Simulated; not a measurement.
Run this with the program, Python API and show what comes out.

Script `x2c.py`:
```python
'''NSe(-) with and without the spin-free two-component Hamiltonian.'''

import dft as az
import numpy as np


def main() -> None:
    geometry_ang = [
        ('Se', [0.0, 0.0, 0.0]),
        ('N', [0.0, 0.0, 1.87]),
    ]
    molecule = az.Crystal.molecule()
    for symbol, xyz in geometry_ang:
        molecule = molecule.atom(symbol, xyz)

    calculation = (
        molecule.calculation()
        .functional('B3LYP')
        .charge(-1)
        .spin('collinear', total=2)
        .forces()
    )
    # a set contracted for a scalar-relativistic Hamiltonian goes with the relativistic run
    sets = {'none': 'cc-pVTZ', 'scalar': 'cc-pVTZ-DK'}
    found = {kind: calculation.basis(gaussian=basis).pseudopotentials(relativity=kind).run(threads=1, pin='off').report for kind, basis in sets.items()}
    for kind, each in found.items():
        dipole = 4.803205 * np.linalg.norm(each['charge_distribution']['dipole_moment_e_ang'])
        print(f'{kind:7s} E = {each["free_energy_ev"]:.4f} eV  dipole {dipole:.3f} D  largest force component {np.abs(each["forces_ev_ang"]).max():.4f} eV/A')
    print(f'relativity lowers the total energy by {found["none"]["free_energy_ev"] - found["scalar"]["free_energy_ev"]:.3f} eV')


if __name__ == '__main__':
    main()
```

Output of `python x2c.py`:
```text
none    E = -66841.1013 eV  dipole 2.240 D  largest force component 1.8155 eV/A
scalar  E = -67612.0730 eV  dipole 2.284 D  largest force component 1.7850 eV/A
relativity lowers the total energy by 770.972 eV
```

Total energies depend on the basis set; only differences at equal settings carry meaning. The geometry is a force-field or estimated start, not a minimum of this method. The basis set changes with the Hamiltonian (a set recontracted for scalar relativity), and most of the change in the total lies in the cores. The run takes the species as open-shell (spin multiplicity 3), which needn't be its ground state. An ion's dipole depends on the origin; the program takes it about the centre of nuclear charge. b3lyp holds the VWN-RPA fit, as in Gaussian; the form of ORCA and Turbomole is b3lyp5. The spin state was assumed, and another may lie lower. Anions want diffuse functions, which this basis lacks. Wall time of the script: 5.6 s on 1 thread of Arm Neoverse V1 (shared host), peak memory 0.21 GiB.
